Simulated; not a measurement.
# Ba2RuPt: one candidate structure, part 2 of 4

Where does Ba2RuPt go from the start given, layered alpha-NaFeO2 type (R-3m, No. 166)?

DFT PBE, scalar-relativistic, plane waves, PAW.

**3. A loose first relaxation**


Contents of input.yaml:

```yaml
crystal:
  lattice:
    - [2.0268834638, 1.1702217134, 7.1324491128]
    - [-2.0268834638, 1.1702217134, 7.1324491128]
    - [0.0, -2.3404434269, 7.1324491128]
  atoms:
    - { symbol: Ba, position: [0.222, 0.222, 0.222] }
    - { symbol: Ba, position: [0.778, 0.778, 0.778] }
    - { symbol: Ru, position: [0.0, 0.0, 0.0] }
    - { symbol: Pt, position: [0.5, 0.5, 0.5] }
basis:
  ecutwfc: 420
kpoints:
  mp_grid: { grid: [6, 6, 6] }
hamiltonian:
  xc: pbe
scf:
  occupations: { method: gaussian, width: 0.1 }
  lower_state_search: "off"
output:
  forces: true
  stress: true
  eigenvalues: true
relax:
  adjacent_minimum: "off"
  f_tol: 0.04
  max_steps: 70
  cell: { stress_tol: 0.4 }
```

The run is started by

```
$ dft run input.yaml --threads 1 --pin off --max-ram 2560MiB --backend cpu --events-out ev --progress --plain --runs-dir out
```

Log:

```text
Warning: RAYON_NUM_THREADS=1 ignored (pool sized by the plan → 1); use --threads N
basis.fft_grid_basis auto: the FFT boxes are laid along the combinations [[1, 0, -1], [0, 1, -1], [0, 0, 1]] of the cell's own vectors, 4.054, 4.054 and 7.507 Å long. The dense box has 30×30×54 points. Along the cell's own vectors, as sized, it would have 54×54×54, 3.24 times as many. Of the 12 symmetry operations that the crystal satisfies within crystal.symmetry.tolerance (time reversal apart; of a slab, those that keep its plane) the dense box along the cell's own vectors carries 12, and the one as laid loses 8 of those. basis.fft_grid_basis: typed keeps the cell's own vectors: state it where this run's energies or levels are differenced outside the engine with another run's, or held beside a run that keeps those vectors.
Engine: dft, x86_64-unknown-linux-gnu
Pseudopotentials: kind: paw
Pseudopotential: Ba, paw, valence charge 10, recommended cutoff 420 eV (normal), Ba.paw
Pseudopotential: Ru, paw, valence charge 16, recommended cutoff 420 eV (normal), Ru.paw
Pseudopotential: Pt, paw, valence charge 18, recommended cutoff 420 eV (normal), Pt.paw
Functional definition: PBE
  parameter kappa = 0.804
  parameter beta = 0.06672455060314922
  exchange = pbe_x(kappa = kappa, mu = beta*pi^2/3)
  correlation = pbe_c(beta = beta)
Crystal: 4 atoms, lattice volume = 101.505 Å³
Basis set: ecut = 420 eV, 1991 PW (Γ), FFT grids on a1−a3, a2−a3, a3, exchange–correlation on 60×60×108 points (8 copies of the dense FFT grid, shifted against one another)
Bands: 33, of which v1, the nominal top of the filled ones, is band 27 counted from 1 (26 counted from 0)
Symmetry: 12 space group operations
Space group: R-3m (ITA 166), of the structure as read, at distance tolerance 4.7e-5 Å
k-points: 32 of 216
Non-local potential: Ba, projectors of the file, l = 0: 3, l = 1: 2, l = 2: 2, l = 3: 2
Non-local potential: Ru, projectors of the file, l = 0: 3, l = 1: 2, l = 2: 2, l = 3: 1
Non-local potential: Pt, projectors of the file, l = 0: 3, l = 1: 2, l = 2: 2, l = 3: 1
PAW form: soft (Blöchl's): semilocal exchange-correlation on the pseudo side does not see the compensation charge
PAW one-centre angular grid: Ba, 194 points (default); XC on 64 Gauss nodes
PAW one-centre angular grid: Ru, 590 points (default); XC on 64 Gauss nodes
PAW one-centre angular grid: Pt, 590 points (default); XC on 64 Gauss nodes
Initial density: superposition of atomic densities (neutral atoms: chi_scale 0, normalization atom), corrected by the library's trained network
Initial wavefunctions: pseudopotential atomic-orbital guess
Functional: x = pbe(κ = 0.804, μ = 0.2195149727645171), c = pbe(β = 0.06672455060314922)
SCF iter   1: F=—  HF=-30294.358441 eV  |F-HF|=—  |Δ(HF+E_count)|=         —  Δρ=9.95e-3  dr2=8.85e-2  ethr=1.77e-3  ⟨swp⟩=7.5  Hψ=5280  notcnv=0
preconditioner: auto → Kerker (q_TF=auto, 2.456 Å⁻¹)  [metal: Δε(μ)=0.051 eV  Ē_g=8.228 eV  σ=0.100 eV  W_gap=0.27  n_scr=28 (ndim 8)  ℏωp=21.5 eV  f_vac=0.000  D(μ)=6.70/eV (n_scr^D=66)]
SCF iter   2: F=—  HF=-30294.354607 eV  |F-HF|=—  |Δ(HF+E_count)|=   3.83e-3  Δρ=4.44e-3  dr2=2.07e-2  ethr=1.64e-4  ⟨swp⟩=1.2  Hψ=1343  notcnv=0
SCF iter   3: F=—  HF=-30294.352528 eV  |F-HF|=—  |Δ(HF+E_count)|=   2.08e-3  Δρ=1.30e-3  dr2=2.19e-3  ethr=3.83e-5  ⟨swp⟩=2.0  Hψ=1602  notcnv=0
SCF iter   4: F=—  HF=-30294.352335 eV  |F-HF|=—  |Δ(HF+E_count)|=   1.93e-4  Δρ=4.85e-4  dr2=5.20e-4  ethr=4.06e-6  ⟨swp⟩=1.2  Hψ=1061  notcnv=0
SCF iter   5: F=—  HF=-30294.352282 eV  |F-HF|=—  |Δ(HF+E_count)|=   5.28e-5  Δρ=1.46e-4  dr2=6.32e-5  ethr=9.63e-7  ⟨swp⟩=2.2  Hψ=1718  notcnv=0
SCF iter   6: F=—  HF=-30294.352277 eV  |F-HF|=—  |Δ(HF+E_count)|=   4.33e-6  Δρ=6.56e-5  dr2=6.40e-6  ethr=1.17e-7  ⟨swp⟩=2.2  Hψ=1525  notcnv=0
SCF iter   7: F=—  HF=-30294.352276 eV  |F-HF|=—  |Δ(HF+E_count)|=   9.42e-7  Δρ=2.05e-5  dr2=5.13e-7  ethr=1.19e-8  ⟨swp⟩=2.0  Hψ=1810  notcnv=0
SCF iter   8: F=-30294.352276 eV  HF=-30294.352276 eV  |F-HF|=1.80e-8  |Δ(HF+E_count)|=   7.86e-8  Δρ=4.17e-6  dr2=4.30e-8  ethr=1.85e-10  ⟨swp⟩=10.3  Hψ=5319  notcnv=0
SCF 1 converged in 8 iterations: F = -30294.352276 eV  dr2 = 4.30e-8
relax step   1: F+E_penalty+E_count = -30294.35227636 eV  Δ(F+E_penalty+E_count) = +0.000e0 eV  max|allowed force component| = 6.828e0 eV/Å  Δτ_max = 0.0000 Å  P = +27.663 GPa  Ω = 101.505 Å³  (8 SCF iters, dr2 threshold 1.00e-7 eV, accepted)
Crystal: 4 atoms, lattice volume = 108.547 Å³
Basis set: ecut = 420 eV, 2101 PW (Γ), FFT grids on a1−a3, a2−a3, a3, exchange–correlation on 60×60×108 points (8 copies of the dense FFT grid, shifted against one another)
Initial density: handed on by an earlier stage of this run
Initial wavefunctions: those handed on with the density
SCF iter   1: F=—  HF=-30298.283500 eV  |F-HF|=—  |Δ(HF+E_count)|=         —  Δρ=5.78e-2  dr2=1.38e1  ethr=3.10e-3  ⟨swp⟩=7.7  Hψ=5195  notcnv=0
preconditioner: auto → Kerker (q_TF=auto, 2.429 Å⁻¹)  [metal: Δε(μ)=0.009 eV  Ē_g=7.739 eV  σ=0.100 eV  W_gap=0.05  n_scr=28 (ndim 8)  ℏωp=20.8 eV  f_vac=0.000  D(μ)=6.05/eV (n_scr^D=60)]
SCF iter   2: F=—  HF=-30297.640793 eV  |F-HF|=—  |Δ(HF+E_count)|=   6.43e-1  Δρ=2.40e-2  dr2=3.68e0  ethr=3.10e-3  ⟨swp⟩=2.1  Hψ=1666  notcnv=0  defer=39
SCF iter   3: F=—  HF=-30297.351849 eV  |F-HF|=—  |Δ(HF+E_count)|=   2.89e-1  Δρ=7.30e-3  dr2=3.87e-1  ethr=3.10e-3  ⟨swp⟩=2.8  Hψ=1414  notcnv=0  defer=39
SCF iter   4: F=—  HF=-30297.301180 eV  |F-HF|=—  |Δ(HF+E_count)|=   5.07e-2  Δρ=4.74e-3  dr2=1.89e-2  ethr=7.17e-4  ⟨swp⟩=3.0  Hψ=2030  notcnv=0  defer=38
SCF iter   5: F=—  HF=-30297.300870 eV  |F-HF|=—  |Δ(HF+E_count)|=   3.10e-4  Δρ=4.45e-3  dr2=9.61e-3  ethr=3.50e-5  ⟨swp⟩=2.0  Hψ=1866  notcnv=0  defer=38
SCF iter   6: F=—  HF=-30297.299133 eV  |F-HF|=—  |Δ(HF+E_count)|=   1.74e-3  Δρ=8.09e-4  dr2=7.22e-4  ethr=1.78e-5  ⟨swp⟩=2.0  Hψ=1629  notcnv=0  defer=38
SCF iter   7: F=—  HF=-30297.299126 eV  |F-HF|=—  |Δ(HF+E_count)|=   6.70e-6  Δρ=2.37e-4  dr2=5.00e-5  ethr=1.34e-6  ⟨swp⟩=2.3  Hψ=1856  notcnv=0  defer=38
SCF iter   8: F=—  HF=-30297.299132 eV  |F-HF|=—  |Δ(HF+E_count)|=   5.71e-6  Δρ=1.03e-4  dr2=6.71e-6  ethr=9.26e-8  ⟨swp⟩=2.1  Hψ=1880  notcnv=0  defer=38
SCF iter   9: F=-30297.299132 eV  HF=-30297.299131 eV  |F-HF|=6.54e-8  |Δ(HF+E_count)|=   2.25e-7  Δρ=1.48e-5  dr2=2.94e-7  ethr=7.41e-10  ⟨swp⟩=11.6  Hψ=6618  notcnv=0
SCF 2 converged in 9 iterations: F = -30297.299132 eV  dr2 = 2.94e-7
relax step   2: F+E_penalty+E_count = -30297.29913150 eV  Δ(F+E_penalty+E_count) = -2.947e0 eV  max|allowed force component| = 3.716e0 eV/Å  Δτ_max = 0.1950 Å  P = +13.405 GPa  Ω = 108.547 Å³  energy of the carried Pulay correction = -1.034e-3 eV  (9 SCF iters, dr2 threshold 4.00e-7 eV, accepted)
Crystal: 4 atoms, lattice volume = 113.744 Å³
Basis set: ecut = 420 eV, 2203 PW (Γ), FFT grids on a1−a3, a2−a3, a3, exchange–correlation on 60×60×108 points (8 copies of the dense FFT grid, shifted against one another)
SCF iter   1: F=—  HF=-30299.462394 eV  |F-HF|=—  |Δ(HF+E_count)|=         —  Δρ=5.05e-2  dr2=1.15e1  ethr=3.10e-3  ⟨swp⟩=8.3  Hψ=5420  notcnv=0
preconditioner: auto → Kerker (q_TF=auto, 2.410 Å⁻¹)  [metal: Δε(μ)=0.024 eV  Ē_g=7.486 eV  σ=0.100 eV  W_gap=0.13  n_scr=28 (ndim 8)  ℏωp=20.3 eV  f_vac=0.000  D(μ)=5.70/eV (n_scr^D=48)]
SCF iter   2: F=—  HF=-30298.964167 eV  |F-HF|=—  |Δ(HF+E_count)|=   4.98e-1  Δρ=2.19e-2  dr2=3.39e0  ethr=3.10e-3  ⟨swp⟩=2.1  Hψ=1862  notcnv=0  defer=28
SCF iter   3: F=—  HF=-30298.711375 eV  |F-HF|=—  |Δ(HF+E_count)|=   2.53e-1  Δρ=6.66e-3  dr2=3.83e-1  ethr=3.10e-3  ⟨swp⟩=3.0  Hψ=1368  notcnv=0  defer=30
SCF iter   4: F=—  HF=-30298.661080 eV  |F-HF|=—  |Δ(HF+E_count)|=   5.03e-2  Δρ=4.74e-3  dr2=1.73e-2  ethr=7.09e-4  ⟨swp⟩=3.1  Hψ=1975  notcnv=0  defer=35
SCF iter   5: F=—  HF=-30298.660705 eV  |F-HF|=—  |Δ(HF+E_count)|=   3.75e-4  Δρ=3.61e-3  dr2=7.29e-3  ethr=3.20e-5  ⟨swp⟩=2.0  Hψ=1887  notcnv=0  defer=35
SCF iter   6: F=—  HF=-30298.659593 eV  |F-HF|=—  |Δ(HF+E_count)|=   1.11e-3  Δρ=5.69e-4  dr2=4.61e-4  ethr=1.35e-5  ⟨swp⟩=2.0  Hψ=1622  notcnv=0  defer=35
SCF iter   7: F=—  HF=-30298.659641 eV  |F-HF|=—  |Δ(HF+E_count)|=   4.86e-5  Δρ=2.16e-4  dr2=3.17e-5  ethr=8.53e-7  ⟨swp⟩=2.6  Hψ=1909  notcnv=0  defer=35
SCF iter   8: F=—  HF=-30298.659655 eV  |F-HF|=—  |Δ(HF+E_count)|=   1.43e-5  Δρ=7.57e-5  dr2=4.24e-6  ethr=5.87e-8  ⟨swp⟩=2.4  Hψ=1913  notcnv=0  defer=35
SCF iter   9: F=—  HF=-30298.659655 eV  |F-HF|=—  |Δ(HF+E_count)|=   4.63e-8  Δρ=1.60e-5  dr2=4.06e-7  ethr=7.86e-9  ⟨swp⟩=2.9  Hψ=1988  notcnv=0  defer=35
SCF iter  10: F=-30298.659656 eV  HF=-30298.659656 eV  |F-HF|=1.17e-8  |Δ(HF+E_count)|=   5.80e-8  Δρ=8.21e-6  dr2=5.18e-8  ethr=7.41e-10  ⟨swp⟩=12.9  Hψ=5414  notcnv=0
SCF 3 converged in 10 iterations: F = -30298.659656 eV  dr2 = 5.18e-8
relax step   3: F+E_penalty+E_count = -30298.65965552 eV  Δ(F+E_penalty+E_count) = -1.361e0 eV  max|allowed force component| = 1.497e0 eV/Å  Δτ_max = 0.1947 Å  P = +5.809 GPa  Ω = 113.744 Å³  energy of the carried Pulay correction = -1.754e-3 eV  (10 SCF iters, dr2 threshold 4.00e-7 eV, accepted)
[... from here on, the SCF cycles and remarks between the steps are left out ...]
relax step   4: F+E_penalty+E_count = -30299.06428667 eV  Δ(F+E_penalty+E_count) = -4.046e-1 eV  max|allowed force component| = 1.681e-1 eV/Å  Δτ_max = 0.1353 Å  P = +1.992 GPa  Ω = 117.875 Å³  energy of the carried Pulay correction = -2.302e-3 eV  (9 SCF iters, dr2 threshold 4.00e-7 eV, accepted)
relax step   5: F+E_penalty+E_count = -30299.12619507 eV  Δ(F+E_penalty+E_count) = -6.191e-2 eV  max|allowed force component| = 1.289e-1 eV/Å  Δτ_max = 0.0204 Å  P = +0.328 GPa  Ω = 121.647 Å³  energy of the carried Pulay correction = -2.785e-3 eV  (8 SCF iters, dr2 threshold 4.00e-7 eV, accepted)
relax step   6: F+E_penalty+E_count = -30299.13701611 eV  Δ(F+E_penalty+E_count) = -1.082e-2 eV  max|allowed force component| = 6.948e-2 eV/Å  Δτ_max = 0.0181 Å  P = -0.424 GPa  Ω = 123.939 Å³  energy of the carried Pulay correction = -3.070e-3 eV  (9 SCF iters, dr2 threshold 4.00e-7 eV, accepted)
relax step   7: F+E_penalty+E_count = -30299.13964935 eV  Δ(F+E_penalty+E_count) = -2.633e-3 eV  max|allowed force component| = 4.319e-2 eV/Å  Δτ_max = 0.0021 Å  P = -0.283 GPa  Ω = 123.239 Å³  energy of the carried Pulay correction = -2.984e-3 eV  (7 SCF iters, dr2 threshold 4.00e-7 eV, accepted)
relax step   8: F+E_penalty+E_count = -30299.14177199 eV  Δ(F+E_penalty+E_count) = -2.123e-3 eV  max|allowed force component| = 2.587e-3 eV/Å  Δτ_max = 0.0026 Å  P = +0.007 GPa  Ω = 121.793 Å³  energy of the carried Pulay correction = -2.803e-3 eV  (8 SCF iters, dr2 threshold 1.17e-7 eV, accepted)
relax step   9: F+E_penalty+E_count = -30299.16953956 eV  Δ(F+E_penalty+E_count) = -2.777e-2 eV  max|allowed force component| = 4.736e-4 eV/Å  Δτ_max = 0.0000 Å  P = +0.440 GPa  Ω = 121.793 Å³  stress off target by 1.09e0 GPa  SCF on the basis re-selected at this cell (its energy is not comparable with the rows above)  (7 SCF iters)
relax step  10: F+E_penalty+E_count = -30299.17800245 eV  Δ(F+E_penalty+E_count) = -8.463e-3 eV  max|allowed force component| = 4.970e-3 eV/Å  Δτ_max = 0.0035 Å  P = +0.043 GPa  Ω = 122.546 Å³  energy of the carried Pulay correction = -6.204e-5 eV  (7 SCF iters, dr2 threshold 4.00e-7 eV, accepted)
iter 1 solved again at ethr=5.64e-7 eV; its pass at ethr=3.10e-3 eV (dr2=3.05e-4 eV) is discarded
SCF iter   1: F=—  HF=-30299.178033 eV  |F-HF|=—  |Δ(HF+E_count)|=         —  Δρ=3.59e-5  dr2=1.47e-7  ethr=5.64e-7  ⟨swp⟩=4.0  Hψ=7600  notcnv=0
eigensolver tolerance schedule: the retry pair's looser diagonalisation over-reported the residual by 2077.48 of it (diagonalisation noise at 0.61 of the residual, at the tolerance the schedule requests for it); recorded, not acted on — ethr = c·dr2/N_el stays at c = 1.0e-1
preconditioner: auto → Kerker (q_TF=auto, 2.380 Å⁻¹)  [metal: Δε(μ)=0.013 eV  Ē_g=7.346 eV  σ=0.100 eV  W_gap=0.07  n_scr=30 (ndim 8)  ℏωp=19.6 eV  f_vac=0.000  D(μ)=8.72/eV (n_scr^D=92)]
SCF iter   2: F=—  HF=-30299.178051 eV  |F-HF|=—  |Δ(HF+E_count)|=   1.75e-5  Δρ=1.79e-5  dr2=4.20e-8  ethr=2.71e-10  ⟨swp⟩=3.3  Hψ=2449  notcnv=0
SCF iter   3: F=—  HF=-30299.178054 eV  |F-HF|=—  |Δ(HF+E_count)|=   3.09e-6  Δρ=2.89e-6  dr2=8.70e-9  ethr=7.77e-11  ⟨swp⟩=2.0  Hψ=1781  notcnv=0
SCF iter   4: F=—  HF=-30299.178054 eV  |F-HF|=—  |Δ(HF+E_count)|=   2.28e-8  Δρ=1.05e-6  dr2=2.81e-9  ethr=1.61e-11  ⟨swp⟩=1.8  Hψ=1082  notcnv=0
iter 5 did not close the SCF: its close was put off for the readings that it lacked (scf_convergence_deferred on its scf_iter line)
SCF iter   5: F=-30299.178054 eV  HF=-30299.178054 eV  |F-HF|=1.38e-10  |Δ(HF+E_count)|=  1.27e-10  Δρ=5.98e-7  dr2=8.61e-10  ethr=5.20e-12  ⟨swp⟩=2.2  Hψ=1517  notcnv=0
SCF iter   6: F=-30299.178054 eV  HF=-30299.178054 eV  |F-HF|=8.73e-11  |Δ(HF+E_count)|=  6.58e-10  Δρ=1.84e-7  dr2=1.75e-10  ethr=1.60e-12  ⟨swp⟩=3.2  Hψ=3366  notcnv=0
SCF 11 converged in 6 iterations: F = -30299.178054 eV  dr2 = 1.75e-10
relax step  11: F+E_penalty+E_count = -30299.17805395 eV  Δ(F+E_penalty+E_count) = -5.151e-5 eV  max|allowed force component| = 4.956e-3 eV/Å  Δτ_max = 0.0000 Å  P = +0.041 GPa  Ω = 122.546 Å³  stress off target by 2.18e-1 GPa  SCF on the basis re-selected at this cell (its energy is not comparable with the rows above)  (6 SCF iters)
basis re-selected at this cell: Δ(F+E_penalty+E_count) = -5.151e-5 eV, ΔP = -0.001 GPa vs the last step (what re-selecting the basis moved, of the pressure what is left beyond the Pulay correction that the steps carried, after the strain that the cell walked since its last selection, with what the two solves' SCF thresholds leave and, on support functions, any second-order correction that the steps lacked; it is no measure of the basis error at this ecutwfc). This SCF's stress stands 2.18e-1 GPa from its target on what of the cell is left free (relax.cell.stress_tol is 4.00e-1 GPa) and its largest allowed force component is 4.96e-3 eV/Å (relax.f_tol is 4.00e-2 eV/Å): within both
SCF converged after 6 iterations
Free energy (F): -30299.178054 eV
Harris-Foulkes:  -30299.178054 eV  (|F-HF|=8.73e-11)
Internal energy: -30299.134473 eV  (E = F + TS)
E sigma→0 (E₀):  -30299.156263 eV
Entropy (-TS):   -0.043581 eV (-10.895 meV/atom)
Fermi energy:    10.426912 eV
--- Per-component energies (eV) ---
  E_band       = -600.272195
  E_kinetic    = 1500.146358
  E_local      = -5337.407371  (includes V_loc(G=0)·N_el)
  E_nonlocal   = 666.213219
  E_hartree    = 1986.562806
  E_xc         = -787.417129
  E_vxc        = -811.657466  (∫ρ·V_xc dr)
  E_paw        = -23371.618259  (= ΣΔE_a)
  E_vpaw       = -590.692514  (= ΣTr[D̂ρ^β])
  E_aug_tail   = 0.000015  (compensation charges beyond the density's cutoff)
  E_ewald      = -4955.614112
  E_smearing   = -0.043581  (= −TS)
  E_closure    = 0.000000  (closes the sum)
  Σ components = -30299.178054   (vs F -30299.178054, Δ=0.00e0)
--- Forces (eV/Å), atoms counted from 1 ---
  atom   1  Ba     0.00000000     0.00000000    -0.00495588
  atom   2  Ba     0.00000000    -0.00000000     0.00495588
  atom   3  Ru     0.00000000     0.00000000     0.00000000
  atom   4  Pt    -0.00000000     0.00000000    -0.00000000
  max |Σ_I F_I| component: 8.67e-19 eV/Å
--- Stress (GPa, compression-positive) ---
       -0.047265       0.000000      -0.000000
        0.000000      -0.047265      -0.000000
       -0.000000      -0.000000       0.218019
  P = ⅓ Tr σ = 0.0412 GPa (0.412 kbar)
--- Band table (eV; the first three rows and the last of 32) ---
  k-point 0: bands = ["-86.1960", "-60.4871", "-40.5593", "-40.4267", "-40.4267", "-30.6257", "-30.6257", "-30.3853", "-16.3263", "-16.2978", "-1.9437", "-1.4870", "-1.3184", "-1.3184", "-1.2433", "-1.2433", "7.0656", "8.1627", "8.5874", "8.5874", "8.7530", "8.7530", "9.2871", "9.9577", "9.9577", "10.1570", "10.2126", "10.2126", "10.4552", "13.4831", "13.4831", "14.4502", "15.4679"]
  k-point 1: bands = ["-86.1960", "-60.4870", "-40.5592", "-40.4273", "-40.4268", "-30.6274", "-30.6262", "-30.3850", "-16.3006", "-16.2784", "-1.8621", "-1.5414", "-1.5200", "-1.4788", "-1.3647", "-1.3035", "7.5611", "8.2841", "8.6293", "8.6527", "8.7341", "8.9061", "9.3973", "9.8311", "9.9113", "10.0986", "10.1996", "10.2361", "11.0720", "13.3867", "13.9495", "14.2707", "14.5084"]
  k-point 2: bands = ["-86.1960", "-60.4869", "-40.5590", "-40.4286", "-40.4272", "-30.6307", "-30.6270", "-30.3844", "-16.2489", "-16.2391", "-2.0046", "-1.9458", "-1.6697", "-1.5027", "-1.4534", "-1.4216", "8.1850", "8.3525", "8.6793", "8.7674", "9.0110", "9.2366", "9.2944", "9.9214", "10.1485", "10.2551", "10.3571", "10.4582", "12.0278", "12.4331", "13.4065", "13.5213", "14.6462"]
  k-point 31: bands = ["-86.1960", "-60.4871", "-40.5593", "-40.4267", "-40.4267", "-30.6257", "-30.6257", "-30.3853", "-16.3173", "-16.3068", "-1.7993", "-1.6503", "-1.2968", "-1.2968", "-1.2654", "-1.2654", "7.6592", "8.1879", "8.4995", "8.6605", "8.6605", "8.7788", "8.7788", "9.3463", "9.8873", "9.8873", "10.0640", "10.0640", "12.5076", "12.5139", "14.2685", "14.2685", "14.6101"]
--- Relaxed structure (9 steps of the walk, 9 accepted, 2 SCFs on fresh bases) ---
  F+E_penalty+E_count = -30299.17805395 eV   max|allowed force component| = 4.956e-3 eV/Å   (the final SCF, on the basis selected at the relaxed cell)
  cell:  # Å, volume = 122.5456 Å³
    - [2.0388495776637745, 1.177130352481449, 8.510141586813091]
    - [-2.0388495776637745, 1.177130352481449, 8.510141586813091]
    - [6.449792339857781e-34, -2.3542607050225572, 8.51014158680484]
  atoms:
    - { symbol: Ba, position: [0.24625534846684805, 0.24625534846684805, 0.24625534846684802] }
    - { symbol: Ba, position: [0.7537446515331516, 0.7537446515331516, 0.7537446515331517] }
    - { symbol: Ru, position: [7.397810330479631e-19, 7.397810330479631e-19, 7.397810330200243e-19] }
    - { symbol: Pt, position: [0.5, 0.5, 0.49999999999999994] }
```

Wall time 23 s (1 thread of AMD EPYC 9R45 (Zen 5), shared host); peak memory 0.54 GiB.

Step by step:

```
step  energy from step 1 (eV/cell)  largest force component (eV/Å)  pressure (GPa)  volume (Å³)
   1                        0.0000                          6.8281           27.66       101.50
   2                       -2.9469                          3.7156           13.40       108.55
   3                       -4.3074                          1.4966            5.81       113.74
   4                       -4.7120                          0.1681            1.99       117.87
   5                       -4.7739                          0.1289            0.33       121.65
   6                       -4.7847                          0.0695           -0.42       123.94
   7                       -4.7874                          0.0432           -0.28       123.24
   8                       -4.7895                          0.0026            0.01       121.79
   9                       -4.8173                          0.0005            0.44       121.79
  10                       -4.8257                          0.0050            0.04       122.55
  11                       -4.8258                          0.0050            0.04       122.55
```

Step 1 is the start. Steps 9, 11 each repeat the geometry before them on a plane-wave basis chosen anew, so the energy can jump there without any move.

Lengths and angles in the start's conventional setting:

|  | before | after | change |
| --- | --- | --- | --- |
| a (Å) | 4.054 | 4.078 | +0.6 % |
| b (Å) | 4.054 | 4.078 | +0.6 % |
| c (Å) | 21.397 | 25.530 | +19.3 % |
| volume (Å³/atom) | 25.38 | 30.64 | +20.7 % |
| shortest distance (Å) | 2.623 | 3.110 | +18.6 % |
| space group (0.01 Å) | R-3m | R-3m | same |

Forces and stress were held to the start's 12 operations: a distortion of lower symmetry was not tested.

(Continued in part 3 of 4.)
